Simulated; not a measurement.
A first try at energies of removing a hydrogen of C2H7FSi2, SMILES C=C([SiH3])[SiH2]F, using the program, Python API.

`c2h7fsi2.py`
```python
import logging
import sys

import dft as az
from ase import Atoms

logging.basicConfig(stream=sys.stdout, format="%(levelname)s %(message)s")
logger = logging.getLogger("c2h7fsi2")
logger.setLevel(logging.INFO)


def total_energy(molecule, charge=0, unpaired=0):
    calc = (
        molecule.calculation()
        .basis(gaussian="cc-pVDZ")
        .functional("R2SCAN0")
    )
    if charge:
        calc = calc.charge(charge)
    if unpaired:
        calc = calc.spin("collinear", total=unpaired)
    return calc.report["free_energy_ev"]

def without(molecule, index):
    rest = az.Crystal.molecule()
    for i, site in enumerate(molecule.cartesian_sites):
        if i != index:
            rest = rest.atom(site.symbol, site.position_ang)
    return rest


def main() -> None:
    atoms = Atoms(["C", "C", "Si", "Si", "F", "H", "H", "H", "H", "H", "H", "H"], positions=[
        (-1.0521, 0.3528, 1.3266),
        (-0.2665, 0.0801, 0.3106),
        (0.8755, -1.3389, 0.2904),
        (-0.026, 1.0178, -1.2843),
        (-1.1317, 2.2268, -1.2503),
        (-1.7693, 1.2712, 1.2537),
        (-1.1261, -0.1829, 2.236),
        (0.636, -2.2431, -0.824),
        (0.7933, -2.0762, 1.6202),
        (2.3076, -0.8588, 0.1932),
        (-0.4553, 0.1402, -2.4132),
        (1.2916, 1.5558, -1.4248),
    ])
    system = az.Crystal.molecule_from_ase(atoms)

    whole = total_energy(system, 0)
    hydrogen = total_energy(az.Crystal.molecule().atom("H", (0, 0, 0)), 0, 1)
    logger.info(f"E(molecule) = {whole:.5f} eV, E(H) = {hydrogen:.5f} eV")
    for index in [6, 9, 11]:
        radical = total_energy(without(system, index), 0, 1)
        logger.info(f"H{index}: homolysis {23.060548 * (radical + hydrogen - whole):.1f} kcal/mol")


if __name__ == "__main__":
    main()
```

```console
$ python c2h7fsi2.py
Traceback (most recent call last):
  File "c2h7fsi2.py", line 58, in <module>
    main()
    ~~~~^^
  File "c2h7fsi2.py", line 49, in main
    whole = total_energy(system, 0)
  File "c2h7fsi2.py", line 22, in total_energy
    return calc.report["free_energy_ev"]
           ^^^^^^^^^^^
AttributeError: 'Calculation' object has no attribute 'report'
$ echo $?
1
```

Find the fault and give the corrected script.

The fault: the calculation is never run. The correction:

```diff
--- before
+++ after
@@ -21,3 +21,3 @@
         calc = calc.spin("collinear", total=unpaired)
-    return calc.report["free_energy_ev"]
+    return calc.run(threads=1).report["free_energy_ev"]
```

With that change:

`python c2h7fsi2.py` gives:
```text
INFO E(molecule) = -20655.75097 eV, E(H) = -13.58463 eV
INFO H6: homolysis 109.5 kcal/mol
INFO H9: homolysis 88.5 kcal/mol
INFO H11: homolysis 91.3 kcal/mol
```

Total energies depend on the basis set; only differences at equal settings carry meaning. The geometry is a force-field or estimated start, not a minimum of this method, and the basis set is short of its limit. All parts are taken at fixed geometry, without zero-point energy. Finished in 64 s on 1 thread of Arm Neoverse V1 (shared host), peak memory 0.44 GiB.
